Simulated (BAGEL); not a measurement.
**RI-MP2/cc-pVDZ (density fitting with qzvpp-jkfit) run of CH4F2Ge (SMILES F[CH2][GeH2][F])**

Aim: the energy change on altering one bond length of CH4F2Ge at RI-MP2/cc-pVDZ (density fitting with qzvpp-jkfit), from 2 runs. 

The calculation is run with BAGEL 1.2.2.

## (1) The system as given

CH4F2Ge has 8 atoms, charge 0, and is taken as a singlet. As SMILES, `F[CH2][GeH2][F]`. Geometry: a GFN2-xTB relaxation, a rough one for these elements and not checked as a minimum. This is one conformer, not always the lowest.

Bond lengths: F1–C2 1.376 Å, C2–Ge3 1.998 Å, Ge3–F4 1.747 Å, C2–H5 1.091 Å, C2–H6 1.093 Å, Ge3–H7 1.505 Å, Ge3–H8 1.498 Å. Some angles: F1–C2–Ge3 107.9°, C2–Ge3–F4 104.0°, F1–C2–H5 107.0°, F1–C2–H6 107.3°, Ge3–C2–H5 113.6°, Ge3–C2–H6 111.2°, C2–Ge3–H7 116.6°, C2–Ge3–H8 113.7°, F4–Ge3–H7 101.7°, F4–Ge3–H8 103.0°.

## (2) The energy at RI-MP2/cc-pVDZ (density fitting with qzvpp-jkfit)

Input file input.json:

```json
{ "bagel" : [

{
  "title" : "molecule",
  "basis" : "cc-pvdz.json",
  "df_basis" : "qzvpp-jkfit",
  "angstrom" : true,
  "geometry" : [
    { "atom" : "F", "xyz" : [      -1.506390,       1.247670,       0.108630 ] },
    { "atom" : "C", "xyz" : [      -0.162690,       1.040910,      -0.102120 ] },
    { "atom" : "Ge", "xyz" : [       0.223870,      -0.887940,       0.245570 ] },
    { "atom" : "F", "xyz" : [       0.418160,      -1.574310,      -1.349680 ] },
    { "atom" : "H", "xyz" : [       0.372460,       1.721220,       0.562600 ] },
    { "atom" : "H", "xyz" : [       0.047660,       1.304340,      -1.141870 ] },
    { "atom" : "H", "xyz" : [       1.551580,      -1.206050,       0.878900 ] },
    { "atom" : "H", "xyz" : [      -0.944650,      -1.645850,       0.797990 ] }
  ]
},

{
  "title" : "hf"
},

{
  "title" : "mp2",
  "ncore" : 12
}

]}
```

The basis set cc-pVDZ is read from a file made from the Basis Set Exchange's data (not shown).

The run is started by

```bash
$ BAGEL_NUM_THREADS=1 BAGEL input.json > input.out
```

What it wrote:

```text
* using 1 threads per process

  ===============================================================
  ===============================================================

  *** Geometry ***

  { "atom" : "F", "xyz" : [     -2.846665,      2.357755,      0.205281 ] },
  { "atom" : "C", "xyz" : [     -0.307440,      1.967035,     -0.192979 ] },
  { "atom" : "Ge", "xyz" : [      0.423053,     -1.677963,      0.464060 ] },
  { "atom" : "F", "xyz" : [      0.790208,     -2.975015,     -2.550526 ] },
  { "atom" : "H", "xyz" : [      0.703847,      3.252634,      1.063160 ] },
  { "atom" : "H", "xyz" : [      0.090064,      2.464845,     -2.157822 ] },
  { "atom" : "H", "xyz" : [      2.932061,     -2.279104,      1.660880 ] },
  { "atom" : "H", "xyz" : [     -1.785130,     -3.110206,      1.507983 ] },

  Number of auxiliary basis functions:      567

  Since a DF basis is specified, we compute 2- and 3-index integrals:
    o Being stored without compression. Storage requirement is 0.036 GB

  Number of basis functions:       89
  Number of electrons      :       60

    * METHOD: MOLECULE                             0.30

  *** RHF ***

  === Nuclear Repulsion ===
   294.1856670841

      * DIIS with orbital gradients will be used.

  === RHF iteration (cc-pvdz.json) ===
      0      -2314.20477603          0.01395102           0.10
      1      -2314.34654783          0.00928317           0.09
      2      -2314.42525381          0.00113602           0.09
      3      -2314.42664429          0.00031942           0.09
      4      -2314.42673185          0.00006802           0.09
      5      -2314.42673736          0.00002403           0.09
      6      -2314.42673797          0.00001033           0.09
      7      -2314.42673812          0.00000297           0.09
      8      -2314.42673813          0.00000141           0.09
      9      -2314.42673813          0.00000031           0.09
     10      -2314.42673813          0.00000008           0.09
     11      -2314.42673813          0.00000004           0.10
     12      -2314.42673813          0.00000001           0.09
     13      -2314.42673813          0.00000000           0.10
    * SCF iteration converged.

    * Permanent dipole moment:
           (   -0.566131,    -0.433258,    -0.855778) a.u.

    * METHOD: HF                                   1.53

  *** RHF ***

  === Nuclear Repulsion ===
   294.1856670841

      * DIIS with orbital gradients will be used.

  === RHF iteration (cc-pvdz.json) ===
      0      -2314.42673813          0.00000000           0.10
    * SCF iteration converged.

    * Permanent dipole moment:
           (   -0.566131,    -0.433258,    -0.855778) a.u.

  === DF-MP2 calculation ===

    * freezing 12 orbitals
    * 3-index integral transformation done
    * assembly done

      MP2 correlation energy:   -0.6271734188      0.06

      MP2 total energy:       -2315.0539115487

    * METHOD: MP2                                  0.28

  ===============================================================
```

Wall time 2.3 s (1 thread of Arm Neoverse V2, shared host); peak memory 0.15 GiB.

## (3) The distorted shape, same level

Input file input.json:

```json
{ "bagel": [

{
  "title": "molecule",
  "basis": "cc-pvdz.json",
  "df_basis": "qzvpp-jkfit",
  "angstrom": true,
  "geometry": [
    { "atom": "F", "xyz": [   -1.569487,    1.168652,    0.420513 ] },
    { "atom": "C", "xyz": [   -0.225787,    0.961892,    0.209763 ] },
    { "atom": "Ge", "xyz": [    0.160773,   -0.966958,    0.557453 ] },
    { "atom": "F", "xyz": [    0.355063,   -1.653328,   -1.037797 ] },
    { "atom": "H", "xyz": [    0.309363,    1.642202,    0.874483 ] },
    { "atom": "H", "xyz": [    0.047660,    1.304340,   -1.141870 ] },
    { "atom": "H", "xyz": [    1.488483,   -1.285068,    1.190783 ] },
    { "atom": "H", "xyz": [   -1.007747,   -1.724868,    1.109873 ] }
  ]
},
{ "title": "hf" },
{ "title": "mp2", "ncore": 12 }

]}
```

The basis set cc-pVDZ is read from a file made from the Basis Set Exchange's data (not shown).

The run is started by

```bash
$ BAGEL_NUM_THREADS=1 BAGEL input.json > input.out
```

What it wrote:

```text
* using 1 threads per process

  ===============================================================
  ===============================================================

  *** Geometry ***

  { "atom" : "F", "xyz" : [     -2.965901,      2.208432,      0.794654 ] },
  { "atom" : "C", "xyz" : [     -0.426676,      1.817712,      0.396395 ] },
  { "atom" : "Ge", "xyz" : [      0.303817,     -1.827286,      1.053433 ] },
  { "atom" : "F", "xyz" : [      0.670972,     -3.124337,     -1.961152 ] },
  { "atom" : "H", "xyz" : [      0.584611,      3.103312,      1.652533 ] },
  { "atom" : "H", "xyz" : [      0.090064,      2.464845,     -2.157822 ] },
  { "atom" : "H", "xyz" : [      2.812825,     -2.428427,      2.250254 ] },
  { "atom" : "H", "xyz" : [     -1.904366,     -3.259528,      2.097356 ] },

  Number of auxiliary basis functions:      567

  Since a DF basis is specified, we compute 2- and 3-index integrals:
    o Being stored without compression. Storage requirement is 0.036 GB

  Number of basis functions:       89
  Number of electrons      :       60

    * METHOD: MOLECULE                             0.30

  *** RHF ***

  === Nuclear Repulsion ===
   292.6022564005

      * DIIS with orbital gradients will be used.

  === RHF iteration (cc-pvdz.json) ===
      0      -2314.15918768          0.01392735           0.10
      1      -2314.30019223          0.00951082           0.09
      2      -2314.38313110          0.00112210           0.09
      3      -2314.38462657          0.00031188           0.09
      4      -2314.38471461          0.00007378           0.09
      5      -2314.38472252          0.00002438           0.09
      6      -2314.38472335          0.00001053           0.09
      7      -2314.38472348          0.00000312           0.09
      8      -2314.38472350          0.00000132           0.09
      9      -2314.38472350          0.00000033           0.09
     10      -2314.38472350          0.00000008           0.09
     11      -2314.38472350          0.00000003           0.09
     12      -2314.38472350          0.00000001           0.09
     13      -2314.38472350          0.00000000           0.09
    * SCF iteration converged.

    * Permanent dipole moment:
           (   -0.538767,    -0.383791,    -0.956616) a.u.

    * METHOD: HF                                   1.51

  *** RHF ***

  === Nuclear Repulsion ===
   292.6022564005

      * DIIS with orbital gradients will be used.

  === RHF iteration (cc-pvdz.json) ===
      0      -2314.38472350          0.00000000           0.09
    * SCF iteration converged.

    * Permanent dipole moment:
           (   -0.538767,    -0.383791,    -0.956616) a.u.

  === DF-MP2 calculation ===

    * freezing 12 orbitals
    * 3-index integral transformation done
    * assembly done

      MP2 correlation energy:   -0.6334192047      0.06

      MP2 total energy:       -2315.0181427041

    * METHOD: MP2                                  0.26

  ===============================================================
```

It took 2.2 s on 1 thread of Arm Neoverse V2, shared host; peak memory 0.15 GiB.

## (4) Results

Level: RI-MP2/cc-pVDZ (density fitting with qzvpp-jkfit), 12 core orbitals frozen.

| quantity | value |
| --- | --- |
| first shape: total energy | -2315.05391 Eh |
| first shape: correlation energy (12 core orbitals frozen) | -627.2 mEh |
| distorted shape: total energy | -2315.01814 Eh |
| distorted shape: correlation energy (12 core orbitals frozen) | -633.4 mEh |
| energy change with the C2–H6 bond stretched from 1.093 to 1.421 Å | 0.973 eV |

With the C2–H6 bond stretched from 1.093 to 1.421 Å the energy rises by 0.97 eV (93.9 kJ/mol). The first shape isn't relaxed at this level, so the change isn't measured from a minimum.
